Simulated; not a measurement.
# InHg2F5: from a guess to a relaxed structure, part 2 of 4

Aim: relax a trial structure of InHg2F5 and see where it ends.

DFT PBE, scalar-relativistic, plane waves, PAW. The steps go on from the part before.

### 3 Coarse relaxation

Edit input.yaml of step 2 so:

```diff
@@ -27 +27,6 @@
   eigenvalues: true
+relax:
+  adjacent_minimum: "off"
+  f_tol: 0.04
+  max_steps: 70
+  cell: { stress_tol: 0.4 }
```

On the command line:

```bash
dft run input.yaml --threads 1 --pin off --max-ram 2560MiB --backend cpu --events-out ev --progress --plain --runs-dir out
```

Log:

```text
Warning: RAYON_NUM_THREADS=1 ignored (pool sized by the plan → 1); use --threads N
Engine: dft, aarch64-unknown-linux-gnu
Pseudopotentials: kind: paw
Pseudopotential: In, paw, valence charge 13, recommended cutoff 420 eV (normal), In.paw
Pseudopotential: Hg, paw, valence charge 20, recommended cutoff 420 eV (normal), Hg.paw
Pseudopotential: F, paw, valence charge 7, recommended cutoff 420 eV (normal), F.paw
Functional definition: PBE
  parameter kappa = 0.804
  parameter beta = 0.06672455060314922
  exchange = pbe_x(kappa = kappa, mu = beta*pi^2/3)
  correlation = pbe_c(beta = beta)
Crystal: 8 atoms, lattice volume = 166.697 Å³
Basis set: ecut = 420 eV, 3307 PW (Γ), exchange–correlation on 60×60×120 points (8 copies of the dense FFT grid, shifted against one another)
Bands: 53, of which v1, the nominal top of the filled ones, is band 44 counted from 1 (43 counted from 0)
Symmetry: 8 space group operations
Space group: P4/m (ITA 83), of the structure as read, at distance tolerance 5.5e-5 Å
k-points: 12 of 32
Non-local potential: In, projectors of the file, l = 0: 2, l = 1: 2, l = 2: 2, l = 3: 2
Non-local potential: Hg, projectors of the file, l = 0: 3, l = 1: 2, l = 2: 2, l = 3: 1
Non-local potential: F, projectors of the file, l = 0: 2, l = 1: 2, l = 2: 1
PAW form: soft (Blöchl's): semilocal exchange-correlation on the pseudo side does not see the compensation charge
PAW one-centre angular grid: In, 590 points (default); XC on 64 Gauss nodes
PAW one-centre angular grid: Hg, 590 points (default); XC on 64 Gauss nodes
PAW one-centre angular grid: F, 110 points (default); XC on 64 Gauss nodes
Initial density: superposition of atomic densities (neutral atoms: chi_scale 0, normalization atom), corrected by the library's trained network
Initial wavefunctions: pseudopotential atomic-orbital guess
Functional: x = pbe(κ = 0.804, μ = 0.2195149727645171), c = pbe(β = 0.06672455060314922)
SCF iter   1: F=—  HF=-37229.926507 eV  |F-HF|=—  |Δ(HF+E_count)|=         —  Δρ=2.47e-2  dr2=8.24e-1  ethr=1.77e-3  ⟨swp⟩=6.2  Hψ=2580  notcnv=0  defer=10
preconditioner: auto → LDOS  [metal: Δε(μ)=0.002 eV  Ē_g=14.793 eV  σ=0.100 eV  W_gap=0.01  n_scr=38 (ndim 8)  ℏωp=24.4 eV  f_vac=0.327  D(μ)=11.09/eV (n_scr^D=116)  β→1.0]
SCF iter   2: F=—  HF=-37229.802865 eV  |F-HF|=—  |Δ(HF+E_count)|=   1.24e-1  Δρ=1.81e-2  dr2=8.23e-1  ethr=9.37e-4  ⟨swp⟩=3.0  Hψ=1142  notcnv=0  defer=43
SCF iter   3: F=—  HF=-37229.784017 eV  |F-HF|=—  |Δ(HF+E_count)|=   1.88e-2  Δρ=1.27e-2  dr2=3.13e-1  ethr=9.35e-4  ⟨swp⟩=3.0  Hψ=1029  notcnv=0  defer=41
SCF iter   4: F=—  HF=-37229.762554 eV  |F-HF|=—  |Δ(HF+E_count)|=   2.15e-2  Δρ=1.33e-2  dr2=2.71e-1  ethr=3.56e-4  ⟨swp⟩=2.0  Hψ=703  notcnv=0  defer=37
SCF iter   5: F=—  HF=-37229.752721 eV  |F-HF|=—  |Δ(HF+E_count)|=   9.83e-3  Δρ=1.27e-2  dr2=2.30e-1  ethr=3.07e-4  ⟨swp⟩=2.0  Hψ=1072  notcnv=0  defer=37
SCF iter   6: F=—  HF=-37229.726748 eV  |F-HF|=—  |Δ(HF+E_count)|=   2.60e-2  Δρ=9.11e-3  dr2=9.20e-2  ethr=2.62e-4  ⟨swp⟩=2.0  Hψ=868  notcnv=0  defer=35
SCF iter   7: F=—  HF=-37229.743148 eV  |F-HF|=—  |Δ(HF+E_count)|=   1.64e-2  Δρ=5.28e-3  dr2=7.91e-2  ethr=1.04e-4  ⟨swp⟩=2.0  Hψ=864  notcnv=0  defer=35
SCF iter   8: F=—  HF=-37229.748009 eV  |F-HF|=—  |Δ(HF+E_count)|=   4.86e-3  Δρ=4.56e-3  dr2=4.35e-2  ethr=8.99e-5  ⟨swp⟩=2.0  Hψ=751  notcnv=0  defer=35
SCF iter   9: F=—  HF=-37229.746291 eV  |F-HF|=—  |Δ(HF+E_count)|=   1.72e-3  Δρ=2.49e-3  dr2=2.03e-2  ethr=4.95e-5  ⟨swp⟩=1.0  Hψ=720  notcnv=0  defer=37
SCF iter  10: F=—  HF=-37229.743986 eV  |F-HF|=—  |Δ(HF+E_count)|=   2.30e-3  Δρ=1.28e-3  dr2=5.69e-3  ethr=2.30e-5  ⟨swp⟩=1.0  Hψ=599  notcnv=0  defer=37
SCF iter  11: F=—  HF=-37229.743242 eV  |F-HF|=—  |Δ(HF+E_count)|=   7.44e-4  Δρ=3.55e-4  dr2=1.10e-4  ethr=6.47e-6  ⟨swp⟩=1.9  Hψ=643  notcnv=0  defer=37
SCF iter  12: F=—  HF=-37229.743240 eV  |F-HF|=—  |Δ(HF+E_count)|=   2.08e-6  Δρ=1.51e-4  dr2=8.77e-5  ethr=1.25e-7  ⟨swp⟩=2.0  Hψ=802  notcnv=0  defer=37
SCF iter  13: F=—  HF=-37229.743019 eV  |F-HF|=—  |Δ(HF+E_count)|=   2.21e-4  Δρ=5.51e-5  dr2=1.42e-6  ethr=9.97e-8  ⟨swp⟩=2.0  Hψ=1025  notcnv=0  defer=37
SCF iter  14: F=—  HF=-37229.743020 eV  |F-HF|=—  |Δ(HF+E_count)|=   4.90e-7  Δρ=2.67e-5  dr2=1.19e-6  ethr=1.61e-9  ⟨swp⟩=2.8  Hψ=1023  notcnv=0  defer=37
SCF iter  15: F=—  HF=-37229.743020 eV  |F-HF|=—  |Δ(HF+E_count)|=   2.14e-8  Δρ=1.08e-5  dr2=1.30e-7  ethr=1.36e-9  ⟨swp⟩=2.0  Hψ=646  notcnv=0  defer=37
SCF iter  16: F=-37229.743020 eV  HF=-37229.743020 eV  |F-HF|=3.20e-8  |Δ(HF+E_count)|=   1.76e-8  Δρ=4.12e-6  dr2=3.50e-8  ethr=1.14e-10  ⟨swp⟩=10.9  Hψ=2548  notcnv=0
SCF 1 converged in 16 iterations: F = -37229.743020 eV  dr2 = 3.50e-8
relax step   1: F+E_penalty+E_count = -37229.74301985 eV  Δ(F+E_penalty+E_count) = +0.000e0 eV  max|allowed force component| = 4.149e1 eV/Å  Δτ_max = 0.0000 Å  P = +78.523 GPa  Ω = 166.697 Å³  (16 SCF iters, dr2 threshold 1.00e-7 eV, accepted)
Crystal: 8 atoms, lattice volume = 166.186 Å³
Initial density: handed on by an earlier stage of this run
Initial wavefunctions: those handed on with the density
SCF iter   1: F=—  HF=-37253.633007 eV  |F-HF|=—  |Δ(HF+E_count)|=         —  Δρ=8.51e-2  dr2=1.04e1  ethr=3.10e-3  ⟨swp⟩=6.2  Hψ=2581  notcnv=0  defer=5
preconditioner: auto → LDOS  [insulator: Δε(μ)=0.160 eV  Ē_g=13.551 eV  σ=0.100 eV  W_gap=0.54  n_scr=38 (ndim 8)  ℏωp=24.4 eV  f_vac=0.297  D(μ)=7.48/eV (n_scr^D=58)  ε∞_Penn≈4.3  β→1.0]
SCF iter   2: F=—  HF=-37253.805857 eV  |F-HF|=—  |Δ(HF+E_count)|=   1.73e-1  Δρ=9.38e-2  dr2=2.29e1  ethr=3.10e-3  ⟨swp⟩=2.8  Hψ=1258  notcnv=0  defer=39
SCF iter   3: F=—  HF=-37252.654600 eV  |F-HF|=—  |Δ(HF+E_count)|=    1.15e0  Δρ=4.12e-2  dr2=2.87e0  ethr=3.10e-3  ⟨swp⟩=2.8  Hψ=1133  notcnv=0  defer=41
SCF iter   4: F=—  HF=-37252.457990 eV  |F-HF|=—  |Δ(HF+E_count)|=   1.97e-1  Δρ=8.02e-3  dr2=3.52e-2  ethr=3.10e-3  ⟨swp⟩=2.6  Hψ=1046  notcnv=0  defer=50
SCF iter   5: F=—  HF=-37252.472918 eV  |F-HF|=—  |Δ(HF+E_count)|=   1.49e-2  Δρ=4.45e-3  dr2=2.77e-2  ethr=4.01e-5  ⟨swp⟩=2.1  Hψ=1049  notcnv=0  defer=50
SCF iter   6: F=—  HF=-37252.470414 eV  |F-HF|=—  |Δ(HF+E_count)|=   2.50e-3  Δρ=1.14e-3  dr2=1.45e-3  ethr=3.15e-5  ⟨swp⟩=2.0  Hψ=949  notcnv=0  defer=50
SCF iter   7: F=—  HF=-37252.472014 eV  |F-HF|=—  |Δ(HF+E_count)|=   1.60e-3  Δρ=4.86e-4  dr2=3.60e-4  ethr=1.65e-6  ⟨swp⟩=2.0  Hψ=731  notcnv=0  defer=50
SCF iter   8: F=—  HF=-37252.472929 eV  |F-HF|=—  |Δ(HF+E_count)|=   9.15e-4  Δρ=1.01e-4  dr2=1.77e-5  ethr=4.09e-7  ⟨swp⟩=2.0  Hψ=890  notcnv=0  defer=50
SCF iter   9: F=—  HF=-37252.472950 eV  |F-HF|=—  |Δ(HF+E_count)|=   2.07e-5  Δρ=3.68e-5  dr2=3.13e-6  ethr=2.01e-8  ⟨swp⟩=2.0  Hψ=828  notcnv=0  defer=50
SCF iter  10: F=-37252.472950 eV  HF=-37252.472951 eV  |F-HF|=2.06e-7  |Δ(HF+E_count)|=   1.12e-6  Δρ=1.11e-5  dr2=2.53e-7  ethr=9.09e-10  ⟨swp⟩=10.9  Hψ=2808  notcnv=0
SCF 2 converged in 10 iterations: F = -37252.472950 eV  dr2 = 2.53e-7
relax step   2: F+E_penalty+E_count = -37252.47295043 eV  Δ(F+E_penalty+E_count) = -2.273e1 eV  max|allowed force component| = 1.186e1 eV/Å  Δτ_max = 0.1998 Å  P = +24.910 GPa  Ω = 166.186 Å³  energy of the carried Pulay correction = +1.013e-3 eV  (10 SCF iters, dr2 threshold 8.00e-7 eV, accepted)
Crystal: 8 atoms, lattice volume = 180.489 Å³
Basis set: ecut = 420 eV, 3517 PW (Γ), exchange–correlation on 60×60×120 points (8 copies of the dense FFT grid, shifted against one another)
SCF iter   1: F=—  HF=-37256.010282 eV  |F-HF|=—  |Δ(HF+E_count)|=         —  Δρ=3.33e-2  dr2=4.99e0  ethr=3.10e-3  ⟨swp⟩=5.9  Hψ=2001  notcnv=0  defer=5
preconditioner: auto → LDOS  [metal: Δε(μ)=0.055 eV  Ē_g=13.136 eV  σ=0.100 eV  W_gap=0.30  n_scr=38 (ndim 8)  ℏωp=23.5 eV  f_vac=0.324  D(μ)=8.66/eV (n_scr^D=66)  β→1.0]
SCF iter   2: F=—  HF=-37255.692996 eV  |F-HF|=—  |Δ(HF+E_count)|=   3.17e-1  Δρ=1.62e-2  dr2=2.09e-1  ethr=3.10e-3  ⟨swp⟩=2.6  Hψ=1111  notcnv=0  defer=50
SCF iter   3: F=—  HF=-37255.785847 eV  |F-HF|=—  |Δ(HF+E_count)|=   9.29e-2  Δρ=6.72e-3  dr2=1.25e-1  ethr=2.38e-4  ⟨swp⟩=2.2  Hψ=1139  notcnv=0  defer=50
SCF iter   4: F=—  HF=-37255.760472 eV  |F-HF|=—  |Δ(HF+E_count)|=   2.54e-2  Δρ=2.30e-3  dr2=8.76e-3  ethr=1.43e-4  ⟨swp⟩=2.4  Hψ=1110  notcnv=0  defer=44
SCF iter   5: F=—  HF=-37255.765948 eV  |F-HF|=—  |Δ(HF+E_count)|=   5.48e-3  Δρ=1.44e-3  dr2=5.89e-3  ethr=9.96e-6  ⟨swp⟩=2.0  Hψ=951  notcnv=0  defer=44
SCF iter   6: F=—  HF=-37255.765962 eV  |F-HF|=—  |Δ(HF+E_count)|=   1.36e-5  Δρ=9.55e-4  dr2=2.96e-3  ethr=6.70e-6  ⟨swp⟩=1.0  Hψ=592  notcnv=0  defer=44
SCF iter   7: F=—  HF=-37255.765764 eV  |F-HF|=—  |Δ(HF+E_count)|=   1.98e-4  Δρ=7.39e-4  dr2=1.38e-3  ethr=3.36e-6  ⟨swp⟩=1.1  Hψ=593  notcnv=0  defer=44
SCF iter   8: F=—  HF=-37255.765617 eV  |F-HF|=—  |Δ(HF+E_count)|=   1.47e-4  Δρ=2.53e-4  dr2=2.17e-4  ethr=1.57e-6  ⟨swp⟩=2.0  Hψ=622  notcnv=0  defer=44
SCF iter   9: F=—  HF=-37255.765493 eV  |F-HF|=—  |Δ(HF+E_count)|=   1.24e-4  Δρ=1.12e-4  dr2=3.33e-5  ethr=2.47e-7  ⟨swp⟩=2.0  Hψ=884  notcnv=0  defer=44
SCF iter  10: F=-37255.765490 eV  HF=-37255.765491 eV  |F-HF|=3.82e-7  |Δ(HF+E_count)|=   2.22e-6  Δρ=1.84e-5  dr2=5.69e-7  ethr=9.09e-10  ⟨swp⟩=10.6  Hψ=3047  notcnv=0
SCF 3 converged in 10 iterations: F = -37255.765490 eV  dr2 = 5.69e-7
relax step   3: F+E_penalty+E_count = -37255.76549046 eV  Δ(F+E_penalty+E_count) = -3.293e0 eV  max|allowed force component| = 5.398e0 eV/Å  Δτ_max = 0.0466 Å  P = +10.341 GPa  Ω = 180.489 Å³  energy of the carried Pulay correction = -2.619e-2 eV  (10 SCF iters, dr2 threshold 8.00e-7 eV, accepted)
[... from here on, the SCF cycles and remarks between the steps are left out ...]
relax step   4: F+E_penalty+E_count = -37257.33851141 eV  Δ(F+E_penalty+E_count) = -1.573e0 eV  max|allowed force component| = 1.785e0 eV/Å  Δτ_max = 0.1182 Å  P = +3.404 GPa  Ω = 182.700 Å³  energy of the carried Pulay correction = -3.019e-2 eV  (9 SCF iters, dr2 threshold 8.00e-7 eV, accepted)
relax step   5: F+E_penalty+E_count = -37257.66107561 eV  Δ(F+E_penalty+E_count) = -3.226e-1 eV  max|allowed force component| = 8.146e-2 eV/Å  Δτ_max = 0.0741 Å  P = -0.440 GPa  Ω = 186.537 Å³  energy of the carried Pulay correction = -3.703e-2 eV  (8 SCF iters, dr2 threshold 8.00e-7 eV, accepted)
relax step   6: F+E_penalty+E_count = -37257.67575428 eV  Δ(F+E_penalty+E_count) = -1.468e-2 eV  max|allowed force component| = 6.191e-2 eV/Å  Δτ_max = 0.0176 Å  P = -0.224 GPa  Ω = 184.583 Å³  energy of the carried Pulay correction = -3.357e-2 eV  (8 SCF iters, dr2 threshold 8.00e-7 eV, accepted)
relax step   7: F+E_penalty+E_count = -37257.68871364 eV  Δ(F+E_penalty+E_count) = -1.296e-2 eV  max|allowed force component| = 2.129e-2 eV/Å  Δτ_max = 0.0363 Å  P = +0.043 GPa  Ω = 181.617 Å³  energy of the carried Pulay correction = -2.824e-2 eV  (13 SCF iters, dr2 threshold 2.40e-7 eV, accepted)
relax step   8: F+E_penalty+E_count = -37257.75037342 eV  Δ(F+E_penalty+E_count) = -6.166e-2 eV  max|allowed force component| = 2.383e-2 eV/Å  Δτ_max = 0.0000 Å  P = +0.718 GPa  Ω = 181.617 Å³  stress off target by 7.44e-1 GPa  SCF on the basis re-selected at this cell (its energy is not comparable with the rows above)  (8 SCF iters)
relax step   9: F+E_penalty+E_count = -37257.75266373 eV  Δ(F+E_penalty+E_count) = -2.290e-3 eV  max|allowed force component| = 5.113e-2 eV/Å  Δτ_max = 0.0191 Å  P = +0.254 GPa  Ω = 185.993 Å³  energy of the carried Pulay correction = -1.118e-2 eV  (8 SCF iters, dr2 threshold 8.00e-7 eV, accepted)
relax step  10: F+E_penalty+E_count = -37257.74698354 eV  Δ(F+E_penalty+E_count) = +5.680e-3 eV  max|allowed force component| = 8.086e-3 eV/Å  Δτ_max = 0.0105 Å  P = +0.031 GPa  Ω = 188.932 Å³  energy of the carried Pulay correction = -2.002e-2 eV  (9 SCF iters, dr2 threshold 1.63e-7 eV, accepted)
iter 1 solved again at ethr=7.88e-7 eV; its pass at ethr=3.10e-3 eV (dr2=6.94e-4 eV) is discarded
SCF iter   1: F=—  HF=-37257.767024 eV  |F-HF|=—  |Δ(HF+E_count)|=         —  Δρ=4.88e-4  dr2=8.14e-5  ethr=7.88e-7  ⟨swp⟩=3.0  Hψ=3888  notcnv=0
preconditioner: auto → LDOS  [metal: Δε(μ)=0.075 eV  Ē_g=12.307 eV  σ=0.100 eV  W_gap=0.38  n_scr=46 (ndim 8)  ℏωp=22.9 eV  f_vac=0.319  D(μ)=8.36/eV (n_scr^D=66)  β→1.0]
SCF iter   2: F=—  HF=-37257.770748 eV  |F-HF|=—  |Δ(HF+E_count)|=   3.72e-3  Δρ=2.24e-4  dr2=5.64e-5  ethr=9.25e-8  ⟨swp⟩=2.0  Hψ=1074  notcnv=0
SCF iter   3: F=—  HF=-37257.770733 eV  |F-HF|=—  |Δ(HF+E_count)|=   1.44e-5  Δρ=5.11e-5  dr2=7.14e-6  ethr=6.41e-8  ⟨swp⟩=2.0  Hψ=1015  notcnv=0
SCF iter   4: F=—  HF=-37257.770733 eV  |F-HF|=—  |Δ(HF+E_count)|=   2.04e-7  Δρ=2.73e-5  dr2=1.25e-6  ethr=8.11e-9  ⟨swp⟩=2.0  Hψ=816  notcnv=0
SCF iter   5: F=—  HF=-37257.770734 eV  |F-HF|=—  |Δ(HF+E_count)|=   1.27e-6  Δρ=6.40e-6  dr2=1.35e-7  ethr=1.42e-9  ⟨swp⟩=2.0  Hψ=959  notcnv=0
SCF iter   6: F=—  HF=-37257.770734 eV  |F-HF|=—  |Δ(HF+E_count)|=   4.24e-8  Δρ=2.32e-6  dr2=1.18e-8  ethr=1.54e-10  ⟨swp⟩=2.0  Hψ=885  notcnv=0
SCF iter   7: F=-37257.770734 eV  HF=-37257.770734 eV  |F-HF|=2.04e-10  |Δ(HF+E_count)|=   5.02e-9  Δρ=5.24e-7  dr2=6.48e-10  ethr=5.82e-12  ⟨swp⟩=4.7  Hψ=2143  notcnv=0
SCF 11 converged in 7 iterations: F = -37257.770734 eV  dr2 = 6.48e-10
relax step  11: F+E_penalty+E_count = -37257.77073425 eV  Δ(F+E_penalty+E_count) = -2.375e-2 eV  max|allowed force component| = 7.572e-3 eV/Å  Δτ_max = 0.0000 Å  P = +0.098 GPa  Ω = 188.932 Å³  stress off target by 1.39e-1 GPa  SCF on the basis re-selected at this cell (its energy is not comparable with the rows above)  (7 SCF iters)
basis re-selected at this cell: Δ(F+E_penalty+E_count) = -2.375e-2 eV, ΔP = +0.067 GPa vs the last step (what re-selecting the basis moved, of the pressure what is left beyond the Pulay correction that the steps carried, after the strain that the cell walked since its last selection, with what the two solves' SCF thresholds leave and, on support functions, any second-order correction that the steps lacked; it is no measure of the basis error at this ecutwfc). This SCF's stress stands 1.39e-1 GPa from its target on what of the cell is left free (relax.cell.stress_tol is 4.00e-1 GPa) and its largest allowed force component is 7.57e-3 eV/Å (relax.f_tol is 4.00e-2 eV/Å): within both
SCF converged after 7 iterations
Free energy (F): -37257.770734 eV
Harris-Foulkes:  -37257.770734 eV  (|F-HF|=2.04e-10)
Internal energy: -37257.728862 eV  (E = F + TS)
E sigma→0 (E₀):  -37257.749798 eV
Entropy (-TS):   -0.041872 eV (-5.234 meV/atom)
Fermi energy:    2.114319 eV
--- Per-component energies (eV) ---
  E_band       = -1499.666813
  E_kinetic    = 2462.004324
  E_local      = -14117.312336  (includes V_loc(G=0)·N_el)
  E_nonlocal   = 883.255878
  E_hartree    = 5950.616483
  E_xc         = -1046.656075
  E_vxc        = -1123.310479  (∫ρ·V_xc dr)
  E_paw        = -25039.715153  (= ΣΔE_a)
  E_vpaw       = -1505.549769  (= ΣTr[D̂ρ^β])
  E_aug_tail   = 0.012185  (compensation charges beyond the density's cutoff)
  E_ewald      = -6349.934168
  E_smearing   = -0.041872  (= −TS)
  E_closure    = -0.000000  (closes the sum)
  Σ components = -37257.770734   (vs F -37257.770734, Δ=0.00e0)
--- Forces (eV/Å), atoms counted from 1 ---
  atom   1  In     0.00000000     0.00000000     0.00000000
  atom   2  Hg     0.00000000     0.00000000    -0.00757207
  atom   3  Hg     0.00000000     0.00000000     0.00757207
  atom   4  F      0.00142529     0.00256051     0.00000000
  atom   5  F     -0.00142529    -0.00256051     0.00000000
  atom   6  F     -0.00256051     0.00142529     0.00000000
  atom   7  F      0.00256051    -0.00142529     0.00000000
  atom   8  F      0.00000000    -0.00000000     0.00000000
  max |Σ_I F_I| component: 1.26e-29 eV/Å
--- Stress (GPa, compression-positive) ---
        0.138736       0.000000       0.000000
       -0.000000       0.138736       0.000000
        0.000000       0.000000       0.016635
  P = ⅓ Tr σ = 0.0980 GPa (0.980 kbar)
--- Band table (eV; the first three rows and the last of 12) ---
  k-point 0: bands = ["-110.8019", "-110.8016", "-59.4095", "-59.3967", "-59.2186", "-59.2186", "-59.2175", "-59.2175", "-19.2172", "-18.3970", "-18.3970", "-17.6938", "-16.8782", "-11.9043", "-11.8375", "-11.8097", "-11.7786", "-11.7786", "-4.3350", "-3.2931", "-3.2931", "-3.0188", "-3.0188", "-2.9761", "-2.9202", "-2.9186", "-2.5370", "-2.4589", "-2.1196", "-1.9390", "-1.4855", "-0.8521", "-0.0779", "-0.0779", "0.4329", "0.4329", "1.3662", "1.3988", "1.3988", "1.4127", "1.9976", "1.9976", "2.1799", "2.1926", "2.4034", "4.2950", "6.8245", "6.8245", "9.7751", "10.4869", "10.5072", "10.6968", "10.6968"]
  k-point 1: bands = ["-110.8018", "-110.8016", "-59.4092", "-59.3970", "-59.2186", "-59.2186", "-59.2175", "-59.2175", "-19.2171", "-18.3970", "-18.3970", "-17.6939", "-16.8782", "-11.9021", "-11.8375", "-11.8097", "-11.7786", "-11.7786", "-4.2004", "-3.3544", "-3.2481", "-3.2481", "-3.0697", "-3.0697", "-2.9764", "-2.9181", "-2.5366", "-2.4596", "-2.4506", "-1.7739", "-0.8520", "-0.3653", "-0.0434", "-0.0434", "0.3873", "0.3873", "0.6710", "1.3653", "1.4123", "1.4123", "1.8574", "2.0012", "2.0012", "2.1929", "2.4038", "5.3721", "6.9077", "6.9077", "7.9862", "10.0767", "10.0767", "10.4463", "10.4711"]
  k-point 2: bands = ["-110.8019", "-110.8016", "-59.4095", "-59.3967", "-59.2186", "-59.2186", "-59.2175", "-59.2175", "-19.1082", "-18.5265", "-18.3023", "-17.8041", "-16.8767", "-11.9040", "-11.8343", "-11.8111", "-11.7799", "-11.7785", "-4.2522", "-3.3710", "-3.1953", "-3.0518", "-3.0107", "-2.9427", "-2.9046", "-2.8796", "-2.5198", "-2.4795", "-1.9549", "-1.7110", "-1.4144", "-0.6828", "-0.2089", "0.1815", "0.2150", "0.5453", "1.2629", "1.3340", "1.4394", "1.5115", "1.5302", "1.8483", "2.0439", "2.1614", "2.2740", "4.6490", "5.5386", "6.7733", "9.1061", "9.8636", "10.1416", "10.8630", "10.9325"]
  k-point 11: bands = ["-110.8018", "-110.8016", "-59.4092", "-59.3970", "-59.2186", "-59.2186", "-59.2175", "-59.2175", "-18.5413", "-18.4555", "-18.4555", "-18.3968", "-16.8745", "-11.8996", "-11.8247", "-11.8102", "-11.7809", "-11.7809", "-3.8633", "-3.2429", "-3.1266", "-3.1266", "-3.0990", "-3.0990", "-3.0479", "-2.6372", "-2.5687", "-2.4543", "-1.8042", "-0.7383", "0.1091", "0.2102", "0.2102", "0.2318", "0.3627", "0.3627", "0.7198", "0.8067", "0.9067", "0.9067", "0.9641", "1.2105", "1.2105", "1.6784", "1.6853", "5.6423", "5.6423", "5.8607", "8.0640", "8.0640", "8.9949", "10.5322", "10.5322"]
--- Relaxed structure (9 steps of the walk, 9 accepted, 2 SCFs on fresh bases) ---
  F+E_penalty+E_count = -37257.77073425 eV   max|allowed force component| = 7.572e-3 eV/Å   (the final SCF, on the basis selected at the relaxed cell)
  cell:  # Å, volume = 188.9324 Å³
    - [4.7261205822039445, 5.622983932385273e-32, 0.0]
    - [4.3719636012298677e-32, 4.7261205822039445, 0.0]
    - [0.0, 0.0, 8.458567581851943]
  atoms:
    - { symbol: In, position: [-2.850738976899969e-19, -5.458861870659667e-19, 0.5] }
    - { symbol: Hg, position: [-2.8507389769000287e-19, -5.458861870659564e-19, 0.18692927669010073] }
    - { symbol: Hg, position: [-2.8507389769000465e-19, -5.458861870659549e-19, 0.8130707233098994] }
    - { symbol: F, position: [0.2546676105195295, 0.2542189739287363, -1.0390889751377215e-19] }
    - { symbol: F, position: [0.7453323894804706, 0.7457810260712636, -1.0390889751377215e-19] }
    - { symbol: F, position: [0.7457810260712636, 0.25466761051952963, -1.0390889751377215e-19] }
    - { symbol: F, position: [0.25421897392873627, 0.7453323894804706, -1.0390889751377215e-19] }
    - { symbol: F, position: [0.5, 0.5, 0.5] }
```

It took 3 min on 1 thread of Arm Neoverse N1, shared host; peak memory 0.46 GiB.

The steps of the relaxation:

| step | E - E(step 1) (eV/cell) | largest force component (eV/Å) | pressure (GPa) | volume (Å³) |
| --- | --- | --- | --- | --- |
| 1 | 0.0000 | 41.4861 | 78.52 | 166.70 |
| 2 | -22.7299 | 11.8632 | 24.91 | 166.19 |
| 3 | -26.0225 | 5.3976 | 10.34 | 180.49 |
| 4 | -27.5955 | 1.7851 | 3.40 | 182.70 |
| 5 | -27.9181 | 0.0815 | -0.44 | 186.54 |
| 6 | -27.9327 | 0.0619 | -0.22 | 184.58 |
| 7 | -27.9457 | 0.0213 | 0.04 | 181.62 |
| 8 | -28.0074 | 0.0238 | 0.72 | 181.62 |
| 9 | -28.0096 | 0.0511 | 0.25 | 185.99 |
| 10 | -28.0040 | 0.0081 | 0.03 | 188.93 |
| 11 | -28.0277 | 0.0076 | 0.10 | 188.93 |

Step 1 is the start. Steps 8, 11 each repeat the geometry before them on a plane-wave basis chosen anew, so the energy can jump there without any move. The walk judges its steps with a correction for the finite basis (Pulay term) that this column leaves out, so accepted steps can climb here and lower ones be refused.

|  | before | after | change |
| --- | --- | --- | --- |
| a (Å) | 4.469 | 4.726 | +5.8 % |
| b (Å) | 4.469 | 4.726 | +5.8 % |
| c (Å) | 8.347 | 8.459 | +1.3 % |
| volume (Å³/atom) | 20.84 | 23.62 | +13.3 % |
| shortest distance (Å) | 1.687 | 2.321 | +37.6 % |
| space group (0.01 Å) | P4/m | P4/mmm | changed |


Forces and stress were held to the start's 8 operations: a distortion of lower symmetry was not tested.

(Continued in part 3 of 4.)
